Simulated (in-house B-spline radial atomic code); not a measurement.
# No¹⁵⁺: RPA and G0W0 on different mean-field starts

G0W0 and RPA are one-shot methods. How much does the choice of start matter for No¹⁵⁺?

Program: an in-house B-spline radial atomic code, version 1. Level of theory: RPA, second order, AC-SOSEX and G0W0 (contour deformation) on a scalar-relativistic mean field, all electrons; no spin-orbit coupling, Breit or QED terms, no two-electron picture change. These are calculated values, not measurements, unless marked.

**1. What is computed**

* element: nobelium (Z = 102)
* charge: +15
* electrons: 87
* configuration: [Xe] 4f14 5d10 5f7 6s2
* Hamiltonian: scalar-relativistic (spin-free one-electron X2C), finite nucleus
* starts: Hartree-Fock, PBE, LDA (VWN5), r2SCAN, LC-ωPBE

The outer shells:

No15+
```
[Xe] core
4f [↑↓][↑↓][↑↓][↑↓][↑↓][↑↓][↑↓]
5d [↑↓][↑↓][↑↓][↑↓][↑↓]
5f [↑ ][↑ ][↑ ][↑ ][↑ ][↑ ][↑ ]
6s [↑↓]
```

**2. The run with the Hartree-Fock start**

Settings, as recorded:

```ini
Z = 102
electrons = 87.0
configuration = [Xe] 4f14 5d10 5f7 6s2
hamiltonian = x2c
method = hf
lmax = 9
rms_radius = 5.8989240695087215
spin_polarised = True
box_radius = 5.0
intervals = 63
```

On the command line:

```
> python run_gw.py task.json out
```

One command runs all members of the session, one after another, from task.json.

The program writes no log. Results of the run, from its result record (rounded, main fields):

```text
{
  "status": "converged",
  "energies [hartree]": {
    "mean_field": -36522.21718,
    "exx_total": -36522.21718,
    "exchange": -572.4705349,
    "rpa": -8.0640785,
    "rpa_summed": -7.8037741,
    "direct_second_order": -8.806221,
    "second_order_exchange": 2.2120371,
    "sosex": 2.1278395
  },
  "rpa_by_multipole [hartree]": [-1.52674, -2.67236, -1.32543, -0.919803, -0.559645, -0.372554, -0.223335, -0.121387, -0.0536926, -0.020673, -0.00651487, -0.00145987, -0.000186169],
  "polarisability [bohr^3: independent particles, RPA]": [1.27043, 0.779895],
  "gap [hartree]": 1.443606,
  "levels [hartree]": [
    {"name": "5f up", "occ": 1, "e": -10.79311, "sx": -2.617923, "vxc": -2.617923, "sc": -0.01353887, "z": 0.9822922, "qp": -10.81289, "tail": -0.006243668},
    {"name": "6s down", "occ": 1, "e": -11.76225, "sx": -1.457845, "vxc": -1.457845, "sc": -0.1300444, "z": 0.9856607, "qp": -11.89518, "tail": -0.002883909},
    {"name": "6s up", "occ": 1, "e": -12.0105, "sx": -1.737033, "vxc": -1.737033, "sc": -0.09948741, "z": 0.97903, "qp": -12.1129, "tail": -0.002915595},
    {"name": "5d down", "occ": 1, "e": -16.2813, "sx": -2.985441, "vxc": -2.985441, "sc": 0.008299846, "z": 0.9629066, "qp": -16.27913, "tail": -0.006132398},
    {"name": "5f down", "occ": 0, "e": -9.409769, "sx": -1.162009, "vxc": -1.162009, "sc": -0.1600833, "z": 0.9822201, "qp": -9.576295, "tail": -0.006442882}
  ]
}
```

Run time: 11 s. Hardware: 1 thread, shared host.

In the record, exx_total is the Hartree-Fock functional on the start's orbitals, rpa_summed the RPA energy up to lmax and rpa the same with the tail beyond it, gap the smallest same-spin excitation energy of the start. For a level, e is the start's value, sx and sc the exchange and correlation self-energies, vxc the start's own term, z the quasi-particle weight, and qp = e + sx − vxc + sc + tail. Deeper levels of weight under 0.85 meet poles of the self-energy and are not shown.

Highest level 5f↑: -293.70 eV in the start, -294.23 eV after G0W0, weight 0.98.

The largest part of the RPA energy comes from multipole 1 (34 % of the sum).

**3. The run with the PBE start**

Changes to the settings of step 2:

```diff
@@ -4,3 +4,3 @@
 hamiltonian = x2c
-method = hf
+method = pbe,pbe
 lmax = 9
```

From the record:

```text
{
  "status": "converged",
  "energies [hartree]": {
    "mean_field": -36533.00212,
    "exx_total": -36522.1369,
    "exchange": -572.3215568,
    "rpa": -8.4670131,
    "rpa_summed": -8.2022634,
    "direct_second_order": -9.3703626,
    "second_order_exchange": 2.3379602,
    "sosex": 2.2326167
  },
  "rpa_by_multipole [hartree]": [-1.6087, -2.82895, -1.39526, -0.9618, -0.583156, -0.385925, -0.22983, -0.124512, -0.0548056, -0.0210499, -0.00661619, -0.00148056, -0.000188256],
  "polarisability [bohr^3: independent particles, RPA]": [1.62271, 0.906979],
  "gap [hartree]": 0.5398788,
  "levels [hartree]": [
    {"name": "5f up", "occ": 1, "e": -10.30408, "sx": -2.61203, "vxc": -2.123901, "sc": 0.01116579, "z": 0.8330216, "qp": -10.78646, "tail": -0.005416563},
    {"name": "6s down", "occ": 1, "e": -11.56657, "sx": -1.478859, "vxc": -1.277069, "sc": -0.142649, "z": 0.9805734, "qp": -11.914, "tail": -0.002996725},
    {"name": "6s up", "occ": 1, "e": -11.77612, "sx": -1.743932, "vxc": -1.502692, "sc": -0.1307419, "z": 0.9132006, "qp": -12.15092, "tail": -0.002819575},
    {"name": "5f down", "occ": 0, "e": -10.05973, "sx": -1.223727, "vxc": -1.877384, "sc": -0.2045679, "z": 0.8734365, "qp": -9.616682, "tail": -0.00604465}
  ]
}
```

Run time: 11 s. Hardware: 1 thread, shared host.

The 5f↑ level moves from -280.39 to -293.51 eV (weight 0.83).

**4. The run with the LDA (VWN5) start**

Changes to the settings of step 3:

```diff
@@ -4,3 +4,3 @@
 hamiltonian = x2c
-method = pbe,pbe
+method = lda,vwn
 lmax = 9
```

From the record:

```text
{
  "status": "converged",
  "energies [hartree]": {
    "mean_field": -36511.79459,
    "exx_total": -36522.12027,
    "exchange": -572.0687916,
    "rpa": -8.4731696,
    "rpa_summed": -8.2085539,
    "direct_second_order": -9.3798697,
    "second_order_exchange": 2.339711,
    "sosex": 2.2338204
  },
  "rpa_by_multipole [hartree]": [-1.61283, -2.83031, -1.39612, -0.961867, -0.583283, -0.385836, -0.229754, -0.12445, -0.054781, -0.0210406, -0.00661189, -0.00147935, -0.000188081],
  "polarisability [bohr^3: independent particles, RPA]": [1.62643, 0.907768],
  "gap [hartree]": 0.5182911,
  "levels [hartree]": [
    {"name": "5f up", "occ": 1, "e": -10.3071, "sx": -2.609514, "vxc": -2.119794, "sc": 0.0150817, "z": 0.7764415, "qp": -10.78678, "tail": -0.005041743},
    {"name": "6s down", "occ": 1, "e": -11.60793, "sx": -1.481269, "vxc": -1.316276, "sc": -0.1434332, "z": 0.9804363, "qp": -11.91936, "tail": -0.003004547},
    {"name": "6s up", "occ": 1, "e": -11.79821, "sx": -1.743406, "vxc": -1.519806, "sc": -0.132098, "z": 0.9068885, "qp": -12.15671, "tail": -0.002801865},
    {"name": "5f down", "occ": 0, "e": -10.08433, "sx": -1.222044, "vxc": -1.893616, "sc": -0.2105097, "z": 0.8083457, "qp": -9.628851, "tail": -0.005583018}
  ]
}
```

Run time: 11 s. Hardware: 1 thread, shared host.

The 5f↑ level moves from -280.47 to -293.52 eV (weight 0.78).

**5. The run with the r2SCAN start**

Changes to the settings of step 4:

```diff
@@ -4,3 +4,3 @@
 hamiltonian = x2c
-method = lda,vwn
+method = r2scan
 lmax = 9
```

From the record:

```text
{
  "status": "converged",
  "energies [hartree]": {
    "mean_field": -36531.44104,
    "exx_total": -36522.17559,
    "exchange": -572.3898565,
    "rpa": -8.39406,
    "rpa_summed": -8.1317555,
    "direct_second_order": -9.2743759,
    "second_order_exchange": 2.314077,
    "sosex": 2.2119812
  },
  "rpa_by_multipole [hartree]": [-1.59363, -2.80773, -1.38249, -0.953395, -0.57766, -0.382379, -0.227716, -0.123381, -0.05431, -0.0208544, -0.00655559, -0.00146636, -0.000186595],
  "polarisability [bohr^3: independent particles, RPA]": [1.57851, 0.889497],
  "gap [hartree]": 0.5975664,
  "levels [hartree]": [
    {"name": "5f up", "occ": 1, "e": -10.33058, "sx": -2.620654, "vxc": -2.159442, "sc": 0.003050249, "z": 0.9231758, "qp": -10.79467, "tail": -0.005921627},
    {"name": "6s down", "occ": 1, "e": -11.53472, "sx": -1.482495, "vxc": -1.251441, "sc": -0.1404834, "z": 0.9813179, "qp": -11.9092, "tail": -0.00293664},
    {"name": "6s up", "occ": 1, "e": -11.78527, "sx": -1.748703, "vxc": -1.521287, "sc": -0.1357705, "z": 0.8864968, "qp": -12.15115, "tail": -0.002691782},
    {"name": "5f down", "occ": 0, "e": -9.997969, "sx": -1.227469, "vxc": -1.823325, "sc": -0.1928972, "z": 0.9399756, "qp": -9.601406, "tail": -0.006395091}
  ]
}
```

Wall time 8.7 s (1 thread, shared host).

The 5f↑ level moves from -281.11 to -293.74 eV (weight 0.92).

**6. The run with the LC-ωPBE start**

Changes to the settings of step 5:

```diff
@@ -4,3 +4,3 @@
 hamiltonian = x2c
-method = r2scan
+method = lc_wpbe
 lmax = 9
```

From the record:

```text
{
  "status": "converged",
  "energies [hartree]": {
    "mean_field": -36532.68274,
    "exx_total": -36522.14199,
    "exchange": -572.3277211,
    "rpa": -8.3803638,
    "rpa_summed": -8.1162011,
    "direct_second_order": -9.2326695,
    "second_order_exchange": 2.3043625,
    "sosex": 2.206986
  },
  "rpa_by_multipole [hartree]": [-1.59668, -2.78732, -1.37951, -0.953654, -0.578565, -0.383648, -0.228864, -0.124035, -0.0546555, -0.0210002, -0.00660322, -0.00147769, -0.00018794],
  "polarisability [bohr^3: independent particles, RPA]": [1.42399, 0.834046],
  "gap [hartree]": 0.9445239,
  "levels [hartree]": [
    {"name": "5f up", "occ": 1, "e": -10.51134, "sx": -2.614138, "vxc": -2.333151, "sc": -0.00825771, "z": 0.9753793, "qp": -10.80691, "tail": -0.00631789},
    {"name": "6s down", "occ": 1, "e": -11.75548, "sx": -1.478969, "vxc": -1.466586, "sc": -0.1380363, "z": 0.9830238, "qp": -11.90888, "tail": -0.002984796},
    {"name": "6s up", "occ": 1, "e": -11.96061, "sx": -1.74485, "vxc": -1.688672, "sc": -0.08951786, "z": 0.9298963, "qp": -12.10917, "tail": -0.002854941},
    {"name": "5f down", "occ": 0, "e": -9.847632, "sx": -1.221159, "vxc": -1.662587, "sc": -0.1823387, "z": 0.9739474, "qp": -9.59524, "tail": -0.006697503}
  ]
}
```

Run time: 12 s. Hardware: 1 thread, shared host.

The 5f↑ level moves from -286.03 to -294.07 eV (weight 0.98).

**7. The members side by side**

| start | level | mean field (eV) | G0W0 (eV) | weight | RPA (hartree) | RPA+SOSEX (hartree) | α, direct RPA (bohr³) | time | miss (eV) |
| --- | --- | --- | --- | --- | --- | --- | --- | --- | --- |
| Hartree-Fock | 5f↑ | -293.70 | -294.23 | 0.982 | -8.06408 | -5.93624 | 0.7799 | 11 s | -17.8 |
| PBE | 5f↑ | -280.39 | -293.51 | 0.833 | -8.46701 | -6.23440 | 0.9070 | 11 s | -18.5 |
| LDA (VWN5) | 5f↑ | -280.47 | -293.52 | 0.776 | -8.47317 | -6.23935 | 0.9078 | 11 s | -18.5 |
| r2SCAN | 5f↑ | -281.11 | -293.74 | 0.923 | -8.39406 | -6.18208 | 0.8895 | 8.7 s | -18.3 |
| LC-ωPBE | 5f↑ | -286.03 | -294.07 | 0.975 | -8.38036 | -6.17338 | 0.8340 | 12 s | -17.9 |

The miss is the G0W0 removal energy (the level with its sign changed) less the tabulated theoretical ionisation energy, 312.00 ± 16 eV. Times are single runs on a shared host.

**8. Outcome**

| quantity | value |
| --- | --- |
| highest level, mean field (range over the runs) | -293.70 to -280.39 eV |
| highest level, G0W0 (range over the runs) | -294.23 to -293.51 eV |
| RPA correlation energy | -8.473 to -8.064 hartree |
| RPA+SOSEX | -6.2393 to -5.9362 hartree |
| tabulated theoretical ionisation energy (5f shell) | 312.00 ± 16 eV (NIST Atomic Spectra Database, ionization energies) |
| G0W0 removal energy less that value | -18.5 to -17.8 eV |

In words: Across the starts the mean-field level varies by 13.3 eV and the G0W0 level by 0.72 eV (5.4 % as much). Semilocal starts leave the level too high; G0W0 lowers it by 13 eV. RPA gives the most correlation on LDA (VWN5) and the least on Hartree-Fock (4.8 % apart); over the runs it loosely follows the gap of the start, as smaller excitation energies give more correlation. The tabulated theoretical ionisation energy is 312.00 ± 16 eV. G0W0 is off by about -18.3 eV (-5.9 %) in every run shown, whatever the start. The tabulated value's own uncertainty covers most of the miss, so the miss is not established. Read as a removal energy, the bare PBE level is off by -31.6 eV (-10 %) and the nearest bare level, Hartree-Fock's, by -18.3 eV. Spin-orbit coupling, which splits the 5f shell strongly in so heavy an element, is left out.
